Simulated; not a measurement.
# SrIn4Ir: one candidate structure

Where does SrIn4Ir go from the start given, MgInCu4 type (F-43m, No. 216)?


Program: an electronic-structure code. Level of theory: DFT PBE, scalar-relativistic, plane waves, PAW. These are calculated values, not measurements.

## (1) The structure to begin with

It takes space group F-43m (No. 216, cubic). Conventional cell: a = 8.277 Å, b = 8.277 Å, c = 8.277 Å, α = 90.00°, β = 90.00°, γ = 90.00°. Sr (site symmetry -43m) has 12 In at 3.43 Å and 4 Ir at 3.58 Å in its first shell of neighbours. Around In (site symmetry 3m) lie 6 In at 2.93 Å and 3 Ir at 3.43 Å and 3 Sr at 3.43 Å. Around Ir (site symmetry -43m) lie 12 In at 3.43 Å and 4 Sr at 3.58 Å.

Coordinates:

```
CELL_PARAMETERS angstrom
0.00000 4.13873 4.13873
4.13873 0.00000 4.13873
4.13873 4.13873 0.00000
ATOMIC_POSITIONS crystal
Sr 0.00000 0.00000 0.00000
In 0.37500 0.87500 0.37500
In 0.37500 0.37500 0.87500
In 0.37500 0.37500 0.37500
In 0.87500 0.37500 0.37500
Ir 0.75000 0.75000 0.75000
```

## (2) Quick check of gap, pressure and forces

input.yaml reads:

```yaml
crystal:
  lattice:
    - [0.0, 4.1387278364, 4.1387278364]
    - [4.1387278364, 0.0, 4.1387278364]
    - [4.1387278364, 4.1387278364, 0.0]
  atoms:
    - { symbol: Sr, position: [0.0, 0.0, 0.0] }
    - { symbol: In, position: [0.375, 0.875, 0.375] }
    - { symbol: In, position: [0.375, 0.375, 0.875] }
    - { symbol: In, position: [0.375, 0.375, 0.375] }
    - { symbol: In, position: [0.875, 0.375, 0.375] }
    - { symbol: Ir, position: [0.75, 0.75, 0.75] }
basis:
  ecutwfc: 420
kpoints:
  mp_grid: { grid: [4, 4, 4] }
hamiltonian:
  xc: pbe
scf:
  occupations: { method: gaussian, width: 0.1 }
  lower_state_search: "off"
output:
  forces: true
  stress: true
  eigenvalues: true
```

Command:

```
$ dft run input.yaml --threads 1 --pin off --max-ram 2560MiB --backend cpu --events-out ev --progress --plain --runs-dir out
```

Log (excerpt; [...] marks lines left out):

```text
[...]
SCF converged after 8 iterations
Free energy (F): -37869.254804 eV
[...]
E sigma→0 (E₀):  -37869.242444 eV
Entropy (-TS):   -0.024720 eV (-4.120 meV/atom)
Fermi energy:    12.213548 eV
[...]
--- Forces (eV/Å), atoms counted from 1 ---
  atom   1  Sr    -0.00000000    -0.00000000    -0.00000000
  atom   2  In    -0.14767405     0.14767405    -0.14767405
  atom   3  In    -0.14767405    -0.14767405     0.14767405
  atom   4  In     0.14767405     0.14767405     0.14767405
  atom   5  In     0.14767405    -0.14767405    -0.14767405
  atom   6  Ir    -0.00000000    -0.00000000     0.00000000
[...]
--- Stress (GPa, compression-positive) ---
        4.263153       0.000000      -0.000000
        0.000000       4.263153       0.000000
       -0.000000       0.000000       4.263153
  P = ⅓ Tr σ = 4.2632 GPa (42.632 kbar)
--- Band table (eV; the first three rows and the last of 8) ---
[...]
```

It took 4.6 s on 1 thread of Arm Neoverse V2, shared host; peak memory 0.36 GiB.

Read-out: pressure 4.3 GPa, largest force 0.26 eV/Å, gap on this mesh none (metal). With stress or forces this large, a rough relaxation on a coarse mesh goes ahead of the careful one.

## (3) Coarse relaxation

input.yaml, as its differences from that of step 2:

```diff
@@ -25 +25,6 @@
   eigenvalues: true
+relax:
+  adjacent_minimum: "off"
+  f_tol: 0.04
+  max_steps: 70
+  cell: { stress_tol: 0.4 }
```

Command:

```
$ dft run input.yaml --threads 1 --pin off --max-ram 2560MiB --backend cpu --events-out ev --progress --plain --runs-dir out
```

Log:

```text
Warning: RAYON_NUM_THREADS=1 ignored (pool sized by the plan → 1); use --threads N
Engine: dft, aarch64-unknown-linux-gnu
Pseudopotentials: kind: paw
Pseudopotential: Sr, paw, valence charge 10, recommended cutoff 420 eV (normal), Sr.paw
Pseudopotential: In, paw, valence charge 13, recommended cutoff 420 eV (normal), In.paw
Pseudopotential: Ir, paw, valence charge 17, recommended cutoff 420 eV (normal), Ir.paw
Functional definition: PBE
  parameter kappa = 0.804
  parameter beta = 0.06672455060314922
  exchange = pbe_x(kappa = kappa, mu = beta*pi^2/3)
  correlation = pbe_c(beta = beta)
Crystal: 6 atoms, lattice volume = 141.785 Å³
Basis set: ecut = 420 eV, 2733 PW (Γ), exchange–correlation on 80×80×80 points (8 copies of the dense FFT grid, shifted against one another)
Bands: 48, of which v1, the nominal top of the filled ones, is band 40 counted from 1 (39 counted from 0)
Symmetry: 24 space group operations
Space group: F-43m (ITA 216), of the structure as read, at distance tolerance 5.2e-5 Å
k-points: 8 of 64 (time reversal used)
Non-local potential: Sr, projectors of the file, l = 0: 3, l = 1: 2, l = 2: 2
Non-local potential: In, projectors of the file, l = 0: 2, l = 1: 2, l = 2: 2, l = 3: 2
Non-local potential: Ir, projectors of the file, l = 0: 3, l = 1: 2, l = 2: 2, l = 3: 1
PAW form: soft (Blöchl's): semilocal exchange-correlation on the pseudo side does not see the compensation charge
PAW one-centre angular grid: Sr, 110 points (default); XC on 64 Gauss nodes
PAW one-centre angular grid: In, 590 points (default); XC on 64 Gauss nodes
PAW one-centre angular grid: Ir, 590 points (default); XC on 64 Gauss nodes
Initial density: superposition of atomic densities (neutral atoms: chi_scale 0, normalization atom), corrected by the library's trained network
Initial wavefunctions: pseudopotential atomic-orbital guess
Functional: x = pbe(κ = 0.804, μ = 0.2195149727645171), c = pbe(β = 0.06672455060314922)
SCF iter   1: F=—  HF=-37869.290489 eV  |F-HF|=—  |Δ(HF+E_count)|=         —  Δρ=1.11e-2  dr2=4.01e-1  ethr=1.77e-3  ⟨swp⟩=9.5  Hψ=1735  notcnv=0
preconditioner: auto → Kerker (q_TF=auto, 2.475 Å⁻¹)  [metal: Δε(μ)=0.076 eV  Ē_g=13.777 eV  σ=0.100 eV  W_gap=0.39  n_scr=26 (ndim 8)  ℏωp=25.9 eV  f_vac=0.000  D(μ)=4.65/eV (n_scr^D=26)]
SCF iter   2: F=—  HF=-37869.264917 eV  |F-HF|=—  |Δ(HF+E_count)|=   2.56e-2  Δρ=5.89e-3  dr2=1.16e-1  ethr=5.08e-4  ⟨swp⟩=1.0  Hψ=448  notcnv=0
SCF iter   3: F=—  HF=-37869.254797 eV  |F-HF|=—  |Δ(HF+E_count)|=   1.01e-2  Δρ=6.90e-4  dr2=7.71e-4  ethr=1.47e-4  ⟨swp⟩=2.0  Hψ=401  notcnv=0
SCF iter   4: F=—  HF=-37869.254804 eV  |F-HF|=—  |Δ(HF+E_count)|=   7.70e-6  Δρ=2.67e-4  dr2=1.73e-4  ethr=9.76e-7  ⟨swp⟩=2.0  Hψ=679  notcnv=0
SCF iter   5: F=—  HF=-37869.254778 eV  |F-HF|=—  |Δ(HF+E_count)|=   2.61e-5  Δρ=8.07e-5  dr2=1.66e-5  ethr=2.20e-7  ⟨swp⟩=2.6  Hψ=637  notcnv=0
SCF iter   6: F=—  HF=-37869.254804 eV  |F-HF|=—  |Δ(HF+E_count)|=   2.62e-5  Δρ=2.88e-5  dr2=3.15e-6  ethr=2.10e-8  ⟨swp⟩=2.0  Hψ=499  notcnv=0
SCF iter   7: F=—  HF=-37869.254804 eV  |F-HF|=—  |Δ(HF+E_count)|=   3.20e-7  Δρ=6.33e-6  dr2=1.94e-7  ethr=3.99e-9  ⟨swp⟩=2.0  Hψ=398  notcnv=0
SCF iter   8: F=-37869.254804 eV  HF=-37869.254804 eV  |F-HF|=2.91e-8  |Δ(HF+E_count)|=   4.91e-8  Δρ=3.15e-6  dr2=3.45e-8  ethr=1.27e-10  ⟨swp⟩=11.1  Hψ=1775  notcnv=0
SCF 1 converged in 8 iterations: F = -37869.254804 eV  dr2 = 3.45e-8
relax step   1: F+E_penalty+E_count = -37869.25480402 eV  Δ(F+E_penalty+E_count) = +0.000e0 eV  max|allowed force component| = 1.477e-1 eV/Å  Δτ_max = 0.0000 Å  P = +4.263 GPa  Ω = 141.785 Å³  (8 SCF iters, dr2 threshold 1.00e-7 eV, accepted)
Crystal: 6 atoms, lattice volume = 156.119 Å³
Basis set: ecut = 420 eV, 3119 PW (Γ), exchange–correlation on 80×80×80 points (8 copies of the dense FFT grid, shifted against one another)
Initial density: handed on by an earlier stage of this run
Initial wavefunctions: those handed on with the density
iter 1 solved again at ethr=4.03e-4 eV; its pass at ethr=3.10e-3 eV (dr2=3.18e-1 eV) is discarded
SCF iter   1: F=—  HF=-37869.416731 eV  |F-HF|=—  |Δ(HF+E_count)|=         —  Δρ=8.77e-3  dr2=3.17e-1  ethr=4.03e-4  ⟨swp⟩=1.2  Hψ=2145  notcnv=0
preconditioner: auto → Resta (q_TF=auto, 2.435 Å⁻¹)  ε∞=4.3  [insulator: Δε(μ)=0.448 eV  Ē_g=13.511 eV  σ=0.100 eV  W_gap=0.57  n_scr=26 (ndim 8)  ℏωp=24.7 eV  f_vac=0.000  D(μ)=4.82/eV (n_scr^D=26)  ε∞_Penn≈4.3]
SCF iter   2: F=—  HF=-37869.379218 eV  |F-HF|=—  |Δ(HF+E_count)|=   3.75e-2  Δρ=4.04e-3  dr2=6.89e-2  ethr=4.02e-4  ⟨swp⟩=1.2  Hψ=386  notcnv=0
SCF iter   3: F=—  HF=-37869.368361 eV  |F-HF|=—  |Δ(HF+E_count)|=   1.09e-2  Δρ=5.94e-4  dr2=1.06e-3  ethr=8.72e-5  ⟨swp⟩=2.4  Hψ=490  notcnv=0
SCF iter   4: F=—  HF=-37869.368201 eV  |F-HF|=—  |Δ(HF+E_count)|=   1.60e-4  Δρ=1.83e-4  dr2=5.82e-5  ethr=1.35e-6  ⟨swp⟩=2.4  Hψ=569  notcnv=0
SCF iter   5: F=—  HF=-37869.368210 eV  |F-HF|=—  |Δ(HF+E_count)|=   9.78e-6  Δρ=3.72e-5  dr2=2.76e-6  ethr=7.37e-8  ⟨swp⟩=2.0  Hψ=643  notcnv=0
SCF iter   6: F=-37869.368211 eV  HF=-37869.368211 eV  |F-HF|=1.41e-8  |Δ(HF+E_count)|=   4.10e-7  Δρ=7.63e-6  dr2=7.03e-8  ethr=7.59e-10  ⟨swp⟩=8.8  Hψ=1787  notcnv=0
SCF 2 converged in 6 iterations: F = -37869.368211 eV  dr2 = 7.03e-8
relax step   2: F+E_penalty+E_count = -37869.36821088 eV  Δ(F+E_penalty+E_count) = -1.134e-1 eV  max|allowed force component| = 1.492e-1 eV/Å  Δτ_max = 0.0290 Å  P = -1.042 GPa  Ω = 156.119 Å³  energy of the carried Pulay correction = -3.597e-3 eV  (6 SCF iters, dr2 threshold 6.00e-7 eV, accepted)
Crystal: 6 atoms, lattice volume = 153.082 Å³
Basis set: ecut = 420 eV, 2975 PW (Γ), exchange–correlation on 80×80×80 points (8 copies of the dense FFT grid, shifted against one another)
iter 1 solved again at ethr=2.14e-5 eV; its pass at ethr=3.10e-3 eV (dr2=1.69e-2 eV) is discarded
SCF iter   1: F=—  HF=-37869.391819 eV  |F-HF|=—  |Δ(HF+E_count)|=         —  Δρ=2.06e-3  dr2=1.59e-2  ethr=2.14e-5  ⟨swp⟩=1.4  Hψ=1777  notcnv=0
preconditioner: auto → Kerker (q_TF=auto, 2.443 Å⁻¹)  [metal: Δε(μ)=0.044 eV  Ē_g=13.462 eV  σ=0.100 eV  W_gap=0.24  n_scr=26 (ndim 8)  ℏωp=24.9 eV  f_vac=0.000  D(μ)=5.08/eV (n_scr^D=26)]
SCF iter   2: F=—  HF=-37869.390205 eV  |F-HF|=—  |Δ(HF+E_count)|=   1.61e-3  Δρ=1.06e-3  dr2=4.94e-3  ethr=2.02e-5  ⟨swp⟩=1.0  Hψ=384  notcnv=0
SCF iter   3: F=—  HF=-37869.389425 eV  |F-HF|=—  |Δ(HF+E_count)|=   7.80e-4  Δρ=2.04e-4  dr2=2.43e-4  ethr=6.25e-6  ⟨swp⟩=1.9  Hψ=412  notcnv=0
SCF iter   4: F=—  HF=-37869.389337 eV  |F-HF|=—  |Δ(HF+E_count)|=   8.71e-5  Δρ=6.64e-5  dr2=1.65e-5  ethr=3.07e-7  ⟨swp⟩=2.0  Hψ=472  notcnv=0
SCF iter   5: F=—  HF=-37869.389333 eV  |F-HF|=—  |Δ(HF+E_count)|=   4.63e-6  Δρ=2.25e-5  dr2=1.68e-6  ethr=2.08e-8  ⟨swp⟩=3.0  Hψ=681  notcnv=0
SCF iter   6: F=-37869.389333 eV  HF=-37869.389333 eV  |F-HF|=1.48e-8  |Δ(HF+E_count)|=   2.62e-7  Δρ=4.65e-6  dr2=5.08e-8  ethr=7.59e-10  ⟨swp⟩=7.9  Hψ=1755  notcnv=0
SCF 3 converged in 6 iterations: F = -37869.389333 eV  dr2 = 5.08e-8
relax step   3: F+E_penalty+E_count = -37869.38933257 eV  Δ(F+E_penalty+E_count) = -2.112e-2 eV  max|allowed force component| = 5.114e-3 eV/Å  Δτ_max = 0.0148 Å  P = -0.209 GPa  Ω = 153.082 Å³  energy of the carried Pulay correction = -2.864e-3 eV  (6 SCF iters, dr2 threshold 6.00e-7 eV, accepted)
Basis set: ecut = 420 eV, 2975 PW (Γ), exchange–correlation on 90×90×90 points (8 copies of the dense FFT grid, shifted against one another)
Initial wavefunctions: pseudopotential atomic-orbital guess (no wavefunctions were taken with the density)
iter 1 solved again at ethr=3.06e-6 eV; its pass at ethr=3.10e-3 eV (dr2=2.42e-3 eV) is discarded
SCF iter   1: F=—  HF=-37869.391413 eV  |F-HF|=—  |Δ(HF+E_count)|=         —  Δρ=1.98e-4  dr2=5.16e-6  ethr=3.06e-6  ⟨swp⟩=3.0  Hψ=2684  notcnv=0
eigensolver tolerance schedule: the retry pair's looser diagonalisation over-reported the residual by 467.81 of it (diagonalisation noise at 0.86 of the residual, at the tolerance the schedule requests for it); recorded, not acted on — ethr = c·dr2/N_el stays at c = 1.0e-1
preconditioner: auto → Kerker (q_TF=auto, 2.443 Å⁻¹)  [metal: Δε(μ)=0.041 eV  Ē_g=13.481 eV  σ=0.100 eV  W_gap=0.23  n_scr=26 (ndim 8)  ℏωp=24.9 eV  f_vac=0.000  D(μ)=5.13/eV (n_scr^D=50)]
SCF iter   2: F=—  HF=-37869.391688 eV  |F-HF|=—  |Δ(HF+E_count)|=   2.75e-4  Δρ=9.85e-5  dr2=1.17e-6  ethr=6.54e-9  ⟨swp⟩=2.4  Hψ=711  notcnv=0
SCF iter   3: F=—  HF=-37869.391748 eV  |F-HF|=—  |Δ(HF+E_count)|=   5.92e-5  Δρ=1.74e-5  dr2=9.53e-8  ethr=1.48e-9  ⟨swp⟩=2.0  Hψ=664  notcnv=0
iter 4 did not close the SCF: its close was put off for the readings that it lacked (scf_convergence_deferred on its scf_iter line)
SCF iter   4: F=-37869.391749 eV  HF=-37869.391749 eV  |F-HF|=7.92e-9  |Δ(HF+E_count)|=   1.46e-6  Δρ=1.35e-6  dr2=1.87e-9  ethr=1.21e-10  ⟨swp⟩=2.1  Hψ=635  notcnv=0
iter 5 did not close the SCF: its close was put off for the readings that it lacked (scf_convergence_deferred on its scf_iter line)
SCF iter   5: F=-37869.391749 eV  HF=-37869.391749 eV  |F-HF|=6.55e-11  |Δ(HF+E_count)|=   8.37e-9  Δρ=3.81e-7  dr2=2.33e-10  ethr=2.37e-12  ⟨swp⟩=2.9  Hψ=686  notcnv=0
SCF iter   6: F=-37869.391749 eV  HF=-37869.391749 eV  |F-HF|=2.18e-11  |Δ(HF+E_count)|=  1.38e-10  Δρ=1.10e-7  dr2=2.95e-11  ethr=1.00e-12  ⟨swp⟩=3.5  Hψ=1195  notcnv=0
SCF 4 converged in 6 iterations: F = -37869.391749 eV  dr2 = 2.95e-11
relax step   4: F+E_penalty+E_count = -37869.39174911 eV  Δ(F+E_penalty+E_count) = -2.417e-3 eV  max|allowed force component| = 5.005e-3 eV/Å  Δτ_max = 0.0000 Å  P = -0.221 GPa  Ω = 153.082 Å³  stress off target by 2.21e-1 GPa  SCF on the basis re-selected at this cell (its energy is not comparable with the rows above)  (6 SCF iters)
basis re-selected at this cell: Δ(F+E_penalty+E_count) = -2.417e-3 eV, ΔP = -0.013 GPa vs the last step (what re-selecting the basis moved, of the pressure what is left beyond the Pulay correction that the steps carried, after the strain that the cell walked since its last selection, with what the two solves' SCF thresholds leave and, on support functions, any second-order correction that the steps lacked; it is no measure of the basis error at this ecutwfc). The dense FFT grid was sized anew with the basis: this SCF ran on 45×45×45 points, the steps before it on 40×40×40, so part of this shift can come from that change (see relax.cell in the input reference). This SCF's stress stands 2.21e-1 GPa from its target on what of the cell is left free (relax.cell.stress_tol is 4.00e-1 GPa) and its largest allowed force component is 5.00e-3 eV/Å (relax.f_tol is 4.00e-2 eV/Å): within both
SCF converged after 6 iterations
Free energy (F): -37869.391749 eV
Harris-Foulkes:  -37869.391749 eV  (|F-HF|=2.18e-11)
Internal energy: -37869.366099 eV  (E = F + TS)
E sigma→0 (E₀):  -37869.378924 eV
Entropy (-TS):   -0.025650 eV (-4.275 meV/atom)
Fermi energy:    11.000782 eV
--- Per-component energies (eV) ---
  E_band       = -421.512291
  E_kinetic    = 1835.680448
  E_local      = -6849.517398  (includes V_loc(G=0)·N_el)
  E_nonlocal   = 1741.774036
  E_hartree    = 2592.303101
  E_xc         = -1302.628179
  E_vxc        = -858.827091  (∫ρ·V_xc dr)
  E_paw        = -28530.795738  (= ΣΔE_a)
  E_vpaw       = -1475.228437  (= ΣTr[D̂ρ^β])
  E_aug_tail   = 0.000167  (compensation charges beyond the density's cutoff)
  E_ewald      = -7356.182534
  E_smearing   = -0.025650  (= −TS)
  E_closure    = -0.000000  (closes the sum)
  Σ components = -37869.391749   (vs F -37869.391749, Δ=0.00e0)
--- Forces (eV/Å), atoms counted from 1 ---
  atom   1  Sr    -0.00000000    -0.00000000    -0.00000000
  atom   2  In     0.00500468    -0.00500468     0.00500468
  atom   3  In     0.00500468     0.00500468    -0.00500468
  atom   4  In    -0.00500468    -0.00500468    -0.00500468
  atom   5  In    -0.00500468     0.00500468     0.00500468
  atom   6  Ir    -0.00000000    -0.00000000    -0.00000000
  max |Σ_I F_I| component: 3.49e-16 eV/Å
--- Stress (GPa, compression-positive) ---
       -0.221308      -0.000000      -0.000000
       -0.000000      -0.221308       0.000000
       -0.000000       0.000000      -0.221308
  P = ⅓ Tr σ = -0.2213 GPa (-2.213 kbar)
--- Band table (eV; the first three rows and the last of 8) ---
  k-point 0: bands = ["-79.7666", "-36.6509", "-36.6509", "-36.6509", "-24.4626", "-6.5332", "-6.5332", "-6.5332", "-4.2258", "-3.9597", "-3.9597", "-3.9597", "-3.9208", "-3.9208", "-3.6247", "-3.6247", "-3.6247", "-3.4106", "-3.4106", "-3.4106", "-3.3852", "-3.3852", "-3.3272", "-3.3272", "-3.3272", "-3.1035", "-3.1035", "-3.1035", "1.8872", "7.3415", "8.1851", "8.1851", "8.1851", "8.7807", "8.7807", "8.7807", "9.0131", "9.0131", "10.5676", "11.0094", "11.0094", "11.0094", "12.1142", "12.1142", "14.6350", "14.6350", "14.6350", "16.1415"]
  k-point 1: bands = ["-79.7666", "-36.6509", "-36.6509", "-36.6509", "-24.4625", "-6.5360", "-6.5321", "-6.5321", "-4.1475", "-3.9301", "-3.9301", "-3.9297", "-3.8365", "-3.8365", "-3.6338", "-3.6010", "-3.6010", "-3.4443", "-3.4443", "-3.4322", "-3.4114", "-3.3937", "-3.3937", "-3.3368", "-3.3368", "-3.2106", "-3.2106", "-3.1035", "2.2635", "5.5721", "7.5958", "7.5958", "7.9034", "9.0359", "9.0359", "9.7690", "9.7690", "9.9180", "10.8779", "10.8779", "10.8949", "12.2540", "12.2540", "12.2732", "14.0217", "14.5311", "14.5311", "16.5774"]
  k-point 2: bands = ["-79.7666", "-36.6509", "-36.6509", "-36.6509", "-24.4624", "-6.5385", "-6.5310", "-6.5310", "-4.0754", "-3.9180", "-3.9180", "-3.8270", "-3.6410", "-3.6266", "-3.6266", "-3.6060", "-3.5922", "-3.5922", "-3.5045", "-3.5045", "-3.4481", "-3.4481", "-3.4122", "-3.3843", "-3.3843", "-3.3006", "-3.3006", "-3.1035", "2.9656", "4.2082", "7.3005", "7.3005", "7.7128", "9.3246", "9.3246", "9.9080", "9.9948", "9.9948", "10.9272", "10.9272", "11.4187", "12.7264", "12.7264", "13.8567", "14.1667", "14.1667", "14.4328", "15.7703"]
  k-point 7: bands = ["-79.7666", "-36.6509", "-36.6509", "-36.6509", "-24.4624", "-6.5347", "-6.5333", "-6.5323", "-3.8858", "-3.8699", "-3.8692", "-3.8511", "-3.6770", "-3.6519", "-3.6462", "-3.6325", "-3.5515", "-3.5388", "-3.5297", "-3.5173", "-3.4818", "-3.4616", "-3.4071", "-3.4043", "-3.3430", "-3.3366", "-3.2969", "-3.2939", "3.6506", "3.8056", "6.1782", "6.4102", "8.9902", "9.3514", "9.6873", "9.7521", "9.9801", "10.3907", "10.7185", "10.7508", "11.4983", "13.0551", "13.5469", "13.7377", "14.0195", "14.3670", "14.9379", "15.8758"]
--- Relaxed structure (3 steps of the walk, 3 accepted, 1 SCFs on fresh bases) ---
  F+E_penalty+E_count = -37869.39174911 eV   max|allowed force component| = 5.005e-3 eV/Å   (the final SCF, on the basis selected at the relaxed cell)
  cell:  # Å, volume = 153.0820 Å³
    - [2.8024546180925743e-33, 4.245850163457047, 4.245850163457047]
    - [4.245850163457047, 8.279979553455335e-34, 4.245850163457047]
    - [4.245850163457047, 4.245850163457047, -4.45845052878364e-34]
  atoms:
    - { symbol: Sr, position: [3.4928677453330015e-19, -6.985735490665995e-20, -1.397147098133203e-19] }
    - { symbol: In, position: [0.37598646722179463, 0.8720405983346161, 0.37598646722179463] }
    - { symbol: In, position: [0.37598646722179463, 0.37598646722179463, 0.8720405983346161] }
    - { symbol: In, position: [0.37598646722179463, 0.37598646722179463, 0.37598646722179463] }
    - { symbol: In, position: [0.872040598334616, 0.3759864672217947, 0.37598646722179463] }
    - { symbol: Ir, position: [0.75, 0.75, 0.75] }
```

Wall time 20 s (1 thread of Arm Neoverse V2, shared host); peak memory 0.4 GiB.

Step by step:

```
step  energy from step 1 (eV/cell)  largest force component (eV/Å)  pressure (GPa)  volume (Å³)
   1                        0.0000                          0.1477            4.26       141.79
   2                       -0.1134                          0.1492           -1.04       156.12
   3                       -0.1345                          0.0051           -0.21       153.08
   4                       -0.1369                          0.0050           -0.22       153.08
```

Step 1 is the start. Step 4 repeats the geometry before it on a plane-wave basis chosen anew for that cell, so its energy need not be comparable with the rows above.

Lengths and angles in the start's conventional setting:

|  | before | after | change |
| --- | --- | --- | --- |
| a (Å) | 8.277 | 8.492 | +2.6 % |
| b (Å) | 8.277 | 8.492 | +2.6 % |
| c (Å) | 8.277 | 8.492 | +2.6 % |
| volume (Å³/atom) | 23.63 | 25.51 | +8.0 % |
| shortest distance (Å) | 2.927 | 2.979 | +1.8 % |
| space group (0.01 Å) | F-43m | F-43m | same |

The run keeps the 24 symmetry operations of the start, so it could not have lowered the symmetry.

(Part 1 of 2 ends here.)
